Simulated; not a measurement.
# BiRuO3, perovskite type: two electronic states of one cell

An SCF can end in more than one state. Here BiRuO3, perovskite type, a structure type of another compound, with these elements put in, is run from each state found earlier: which lies lowest, and what else changes?

Program: an electronic-structure code. Level of theory: DFT, PBEsol, with U_eff = 3.26 eV on atom 1 d, U_eff = 3.26 eV on atom 2 d, plane waves, PAW. These are calculated values, not measurements.

### Step 1. Geometry

Symmetry: Pm-3m, No. 221, cubic system. The conventional cell has a = 4.091 Å, b = 4.091 Å, c = 4.091 Å, α = 90.00°, β = 90.00°, γ = 90.00°. Ru (site symmetry m-3m) is surrounded by 6 O at 2.05 Å. O (site symmetry 4/mmm) is surrounded by 2 Ru at 2.05 Å and 4 Bi at 2.89 Å. Bi (site symmetry m-3m) has 12 O at 2.89 Å as nearest neighbours.

Structure file:

```xyz
10
Lattice="4.0907 0.0000 0.0000 0.0000 4.0907 0.0000 0.0000 0.0000 8.1815" Properties=species:S:1:pos:R:3 pbc="T T T"
Ru    0.0000    0.0000    0.0000
Ru    0.0000    0.0000    4.0907
O     2.0454    0.0000    0.0000
O     2.0454    0.0000    4.0907
O     0.0000    2.0454    0.0000
O     0.0000    2.0454    4.0907
O     0.0000    0.0000    2.0454
O     0.0000    0.0000    6.1361
Bi    2.0454    2.0454    2.0454
Bi    2.0454    2.0454    6.1361
```

The states: A, Ru1 up, Ru2 down (collinear spin); B, Ru1 up, Ru2 up (collinear spin). Each run reads its own saved solution as saved_state.

### Step 2. Run from state A

Input file input.yaml:

```yaml
crystal:
  lattice:
    - [4.09072507, 0.0, 0.0]
    - [0.0, 4.09072507, 0.0]
    - [0.0, 0.0, 8.18145014]
  symmetry: { detect: false, time_reversal: true }
  atoms:
    - { symbol: Ru, position: [0.0, 0.0, 0.0], spin: 5.0 }
    - { symbol: Ru, position: [0.0, 0.0, 0.5], spin: -5.0 }
    - { symbol: O, position: [0.5, 0.0, 0.0] }
    - { symbol: O, position: [0.5, 0.0, 0.5] }
    - { symbol: O, position: [0.0, 0.5, 0.0] }
    - { symbol: O, position: [0.0, 0.5, 0.5] }
    - { symbol: O, position: [0.0, 0.0, 0.25] }
    - { symbol: O, position: [0.0, 0.0, 0.75] }
    - { symbol: Bi, position: [0.5, 0.5, 0.25] }
    - { symbol: Bi, position: [0.5, 0.5, 0.75] }
kpoints:
  mp_grid: { grid: [6, 6, 3], shift: [0, 0, 0] }
magnetization:
  spin_polarized: true
scf:
  occupations: { method: gaussian, width: 0.0983 }
  lower_state_search: "off"
  max_iter: 200
hamiltonian:
  pseudopotentials: { kind: paw }
  xc: pbesol
  hubbard:
    projectors: all-electron-ortho-atomic
    sites: [{ l: d, u_eff: 3.26, site: 0 }, { l: d, u_eff: 3.26, site: 1 }]
basis:
  ecutwfc: 420
  fft_grid_basis: typed
output:
  forces: true
  stress: true
  eigenvalues: true
  bader: true
  populations: true
  elf: true
  write_potential: true
  volumetric_format: npy
  dos:
    e_range: [-12, 8]
    de: 0.05
    projected: { site_lists: { Bi: [Bi], O: [O], Ru: [Ru] } }
checkpoint:
  read: saved_state
```

Output, cut to the lines that bear on the results:

```text
Warning: checkpoint.read: basis.xc_grid differs: saved 1, current 2 (points along each axis for each point of the dense box; where the key is left out runs that use forces, runs that use the stress, dielectric runs by a finite field, finite-displacement phonons, runs of [...]
Warning: RAYON_NUM_THREADS=2 ignored (pool sized by the plan → 2); use --threads N
Ru: projections on atomic orbitals take those of the free atom [Ar 3d10] 4s2 4p6 4d7 5s1, of charge +0.00 (hamiltonian.pseudopotentials.projection_atoms); the dataset's partial waves leave at most 8.1e-6 of an orbital's norm unspanned inside its sphere
O: projections on atomic orbitals take those of the free atom [He] 2s2 2p4, of charge +0.00 (hamiltonian.pseudopotentials.projection_atoms); the dataset's partial waves leave at most 1.9e-8 of an orbital's norm unspanned inside its sphere
Bi: projections on atomic orbitals take those of the free atom [Xe 4f14] 5d10 6s2 6p3, of charge +0.00 (hamiltonian.pseudopotentials.projection_atoms); the dataset's partial waves leave at most 4.7e-5 of an orbital's norm unspanned inside its sphere
[...]
Pseudopotentials: kind: paw
Pseudopotential: Ru, paw, valence charge 16, recommended cutoff 420 eV (normal), Ru.paw
Pseudopotential: O, paw, valence charge 6, recommended cutoff 420 eV (normal), O.paw
Pseudopotential: Bi, paw, valence charge 15, recommended cutoff 420 eV (normal), Bi.paw
Functional definition: PBEsol
[...]
Crystal: 10 atoms, lattice volume = 136.909 Å³
[...]
  atom   1  Ru    -0.00000001     0.00000002     0.00000030
  atom   2  Ru    -0.00000000     0.00000002    -0.00000029
  atom   3  O      0.00000000    -0.00000000     0.00000003
  atom   4  O     -0.00000001     0.00000000    -0.00000004
  atom   5  O     -0.00000000    -0.00000000     0.00000004
  atom   6  O     -0.00000000     0.00000000    -0.00000004
  atom   7  O      0.00001082    -0.00001425     0.00000384
  atom   8  O     -0.00001082     0.00001425    -0.00000384
[...]
--- Stress (GPa, compression-positive) ---
      -15.561531       0.000011       0.000010
        0.000004     -15.561565      -0.000008
        0.000010      -0.000008     -19.862647
  P = ⅓ Tr σ = -16.9952 GPa (-169.952 kbar)
--- Band table (eV; the first three rows and the last of 112) ---
[...]
Occupation matrices written to <dir>
--- Löwdin populations: 10 sites ---
  site symbol       q [e]    m [muB]
     0     Ru     14.8812     0.8108
     1     Ru     14.8812    -0.8108
     2      O      6.7146     0.0358
     3      O      6.7146    -0.0358
     4      O      6.7146     0.0358
     5      O      6.7146    -0.0358
     6      O      6.7178     0.0000
     7      O      6.7178     0.0000
     8     Bi     13.7721     0.0000
     9     Bi     13.7721     0.0000
  spilling = 0.004076 (of n_electrons = 98.000000)
--- Bader charges: 10 sites ---
  site symbol  charge [e]  shift [e]    m [muB]
     0     Ru      1.5501     0.0014     0.8109
     1     Ru      1.5501     0.0014    -0.8109
     2      O     -1.0610     0.0005     0.0368
     3      O     -1.0610     0.0005    -0.0368
     4      O     -1.0610     0.0005     0.0368
     5      O     -1.0609     0.0005    -0.0368
     6      O     -1.0730     0.0005     0.0000
     7      O     -1.0730     0.0005     0.0000
     8     Bi      1.6448     0.0000     0.0000
     9     Bi      1.6448     0.0000     0.0000
  estimated error of the sums over rays = 6.0e-4 e
```

It took 2.2 min on 2 threads of an Arm CPU, shared host; peak memory 1.1 GiB.

### Step 3. What state A looks like

Counts of states in windows (eV from the Fermi level; tetrahedra), total and projected:

| from | to | total | up | down | Bi p | O p | Ru d |
| --- | --- | --- | --- | --- | --- | --- | --- |
| -8.0 | -7.0 | 0.23 | 0.12 | 0.12 | 0.04 | 0.11 | 0.08 |
| -7.0 | -6.0 | 6.71 | 3.36 | 3.36 | 0.48 | 3.86 | 2.05 |
| -6.0 | -5.0 | 8.99 | 4.50 | 4.50 | 0.71 | 5.29 | 2.59 |
| -5.0 | -4.0 | 6.40 | 3.20 | 3.20 | 0.30 | 4.30 | 1.49 |
| -4.0 | -3.0 | 6.09 | 3.04 | 3.04 | 0.54 | 4.39 | 0.92 |
| -3.0 | -2.0 | 7.38 | 3.69 | 3.69 | 0.17 | 6.61 | 0.43 |
| -2.0 | -1.0 | 4.04 | 2.02 | 2.02 | 0.26 | 2.14 | 1.57 |
| -1.0 | 0.0 | 6.05 | 3.02 | 3.02 | 0.69 | 2.15 | 3.10 |
| 0.0 | 1.0 | 3.58 | 1.79 | 1.79 | 1.65 | 0.63 | 1.07 |
| 1.0 | 2.0 | 5.87 | 2.94 | 2.94 | 2.49 | 1.28 | 1.77 |
| 2.0 | 3.0 | 8.21 | 4.10 | 4.10 | 3.98 | 2.25 | 1.62 |
| 3.0 | 4.0 | 1.78 | 0.89 | 0.89 | 0.14 | 0.53 | 0.96 |
| 4.0 | 5.0 | 1.83 | 0.91 | 0.91 | 0.01 | 0.69 | 1.03 |

Gathered by element (positive charge: electrons given up):

| element | atoms | Bader charge (e) | Bader volume (Å³) | Löwdin charge (e) | Bader moment, size (μB) |
| --- | --- | --- | --- | --- | --- |
| Ru | 2 | +1.55 | 11.5 | +1.12 | 0.81 |
| O | 6 | -1.07 to -1.06 | 11.9 to 12.0 | -0.72 to -0.71 | 0.00 to 0.04 |
| Bi | 2 | +1.64 | 21.0 | +1.23 | 0.00 |

The Löwdin projection spills 0.4 % of the electrons and depends on the orbitals chosen; where it disagrees with Bader's partition, neither is an observable.

Eigenvalues of the corrected shells' occupation matrices:

| atom | shell | spin | eigenvalues |
| --- | --- | --- | --- |
| Ru1 | d | up | 0.35 0.36 0.97 0.97 0.98 |
| Ru1 | d | down | 0.26 0.33 0.33 0.94 0.96 |
| Ru2 | d | up | 0.26 0.33 0.33 0.94 0.96 |
| Ru2 | d | down | 0.35 0.36 0.97 0.97 0.98 |

The main site moments: Ru1 up, Ru2 down.

### Step 4. State B: the run

Edit input.yaml of step 2 so:

```diff
@@ -5,6 +5,5 @@
     - [0.0, 0.0, 8.18145014]
-  symmetry: { detect: false, time_reversal: true }
   atoms:
     - { symbol: Ru, position: [0.0, 0.0, 0.0], spin: 5.0 }
-    - { symbol: Ru, position: [0.0, 0.0, 0.5], spin: -5.0 }
+    - { symbol: Ru, position: [0.0, 0.0, 0.5], spin: 5.0 }
     - { symbol: O, position: [0.5, 0.0, 0.0] }
@@ -17,4 +16,16 @@
     - { symbol: Bi, position: [0.5, 0.5, 0.75] }
+  symmetry: { detect: false, time_reversal: true }
 kpoints:
   mp_grid: { grid: [6, 6, 3], shift: [0, 0, 0] }
+  band_path:
+    path:
+      - [0.0, 0.0, 0.0]
+      - [0.0, 0.5, 0.0]
+      - [0.5, 0.5, 0.0]
+      - [0.0, 0.0, 0.0]
+      - [0.5, 0.5, 1.0]
+      - [0.0, 0.5, 0.0]
+      - [0.5, 0.5, 1.0]
+      - [0.5, 0.5, 0.0]
+    npoints: 8
 magnetization:
@@ -30,3 +41,3 @@
     projectors: all-electron-ortho-atomic
-    sites: [{ l: d, u_eff: 3.26, site: 0 }, { l: d, u_eff: 3.26, site: 1 }]
+    sites: [{ species: Ru, l: d, u_eff: 3.26 }]
 basis:
```

Output, cut to the lines that bear on the results:

```text
Warning: checkpoint.read: basis.xc_grid differs: saved 1, current 2 (points along each axis for each point of the dense box; where the key is left out runs that use forces, runs that use the stress, dielectric runs by a finite field, finite-displacement phonons, runs of [...]
Warning: RAYON_NUM_THREADS=2 ignored (pool sized by the plan → 2); use --threads N
Ru: projections on atomic orbitals take those of the free atom [Ar 3d10] 4s2 4p6 4d7 5s1, of charge +0.00 (hamiltonian.pseudopotentials.projection_atoms); the dataset's partial waves leave at most 8.1e-6 of an orbital's norm unspanned inside its sphere
O: projections on atomic orbitals take those of the free atom [He] 2s2 2p4, of charge +0.00 (hamiltonian.pseudopotentials.projection_atoms); the dataset's partial waves leave at most 1.9e-8 of an orbital's norm unspanned inside its sphere
[...]
  P = ⅓ Tr σ = -17.1001 GPa (-171.001 kbar)
--- Band table (eV; the first three rows and the last of 112) ---
[...]
Occupation matrices written to <dir>
--- Löwdin populations: 10 sites ---
  site symbol       q [e]    m [muB]
     0     Ru     14.8815     0.8365
     1     Ru     14.8815     0.8365
     2      O      6.7145     0.0480
     3      O      6.7145     0.0480
     4      O      6.7145     0.0480
     5      O      6.7145     0.0480
     6      O      6.7158     0.0909
     7      O      6.7158     0.0909
     8     Bi     13.7740     0.0486
     9     Bi     13.7740     0.0486
  spilling = 0.004076 (of n_electrons = 98.000000)
--- Bader charges: 10 sites ---
  site symbol  charge [e]  shift [e]    m [muB]
     0     Ru      1.5514     0.0014     0.8468
     1     Ru      1.5514     0.0014     0.8468
     2      O     -1.0610     0.0005     0.0503
     3      O     -1.0610     0.0005     0.0503
     4      O     -1.0610     0.0005     0.0503
     5      O     -1.0609     0.0005     0.0503
     6      O     -1.0714     0.0005     0.0986
     7      O     -1.0714     0.0005     0.0986
     8     Bi      1.6419     0.0000     0.0356
     9     Bi      1.6419     0.0000     0.0356
  estimated error of the sums over rays = 5.9e-4 e
```

It took 3.1 min on 2 threads of an Arm CPU, shared host; peak memory 1.3 GiB.

### Step 5. State B: levels and charges

States per cell by energy window, from dos.tsv and pdos.tsv (tetrahedra; eV from the Fermi level):

| from | to | total | up | down | Bi p | O p | Ru d |
| --- | --- | --- | --- | --- | --- | --- | --- |
| -8.0 | -7.0 | 0.30 | 0.30 | 0.01 | 0.05 | 0.14 | 0.11 |
| -7.0 | -6.0 | 6.92 | 3.98 | 2.94 | 0.48 | 3.99 | 2.11 |
| -6.0 | -5.0 | 9.06 | 4.52 | 4.53 | 0.71 | 5.33 | 2.61 |
| -5.0 | -4.0 | 6.16 | 2.77 | 3.39 | 0.29 | 4.15 | 1.43 |
| -4.0 | -3.0 | 6.08 | 3.08 | 3.00 | 0.52 | 4.38 | 0.94 |
| -3.0 | -2.0 | 7.78 | 4.00 | 3.79 | 0.20 | 6.92 | 0.48 |
| -2.0 | -1.0 | 4.13 | 2.56 | 1.57 | 0.31 | 1.96 | 1.80 |
| -1.0 | 0.0 | 5.48 | 2.81 | 2.67 | 0.62 | 1.98 | 2.79 |
| 0.0 | 1.0 | 3.80 | 1.35 | 2.45 | 1.67 | 0.66 | 1.21 |
| 1.0 | 2.0 | 6.04 | 2.97 | 3.07 | 2.57 | 1.34 | 1.78 |
| 2.0 | 3.0 | 7.82 | 3.58 | 4.23 | 3.89 | 2.15 | 1.45 |
| 3.0 | 4.0 | 1.81 | 0.92 | 0.89 | 0.14 | 0.54 | 0.98 |
| 4.0 | 5.0 | 1.90 | 0.97 | 0.93 | 0.01 | 0.73 | 1.07 |

By element, from the tables in the log (a charge is positive for electrons lost):

| element | atoms | Bader charge (e) | Bader volume (Å³) | Löwdin charge (e) | Bader moment, size (μB) |
| --- | --- | --- | --- | --- | --- |
| Ru | 2 | +1.55 | 11.5 | +1.12 | 0.85 |
| O | 6 | -1.07 to -1.06 | 11.9 to 12.0 | -0.71 | 0.05 to 0.10 |
| Bi | 2 | +1.64 | 21.0 | +1.23 | 0.04 |

The Löwdin projection spills 0.4 % of the electrons and depends on the orbitals chosen; where it disagrees with Bader's partition, neither is an observable.

Eigenvalues of the corrected shells' occupation matrices:

| atom | shell | spin | eigenvalues |
| --- | --- | --- | --- |
| Ru1 | d | up | 0.35 0.35 0.97 0.98 0.98 |
| Ru1 | d | down | 0.27 0.33 0.34 0.93 0.94 |
| Ru2 | d | up | 0.35 0.35 0.97 0.98 0.98 |
| Ru2 | d | down | 0.27 0.33 0.34 0.93 0.94 |

The main site moments: Ru1 up, Ru2 up.

### Step 6. The states side by side

| state | free energy (meV/atom) | largest site moment (μB) | size of the net moment (μB/cell) | gap (eV) | pressure (GPa) | largest force (eV/Å) | SCF cycles |
| --- | --- | --- | --- | --- | --- | --- | --- |
| A | 2.3 | 0.81 | 0.00 | metal | -17.0 | 0.00 | 11 |
| B | 0.0 | 0.85 | 2.16 | metal | -17.1 | 0.00 | 12 |

**Reading.** State B wins by 2.3 meV per atom over A. Every run converged, so convergence alone does not show that a state is the lowest.
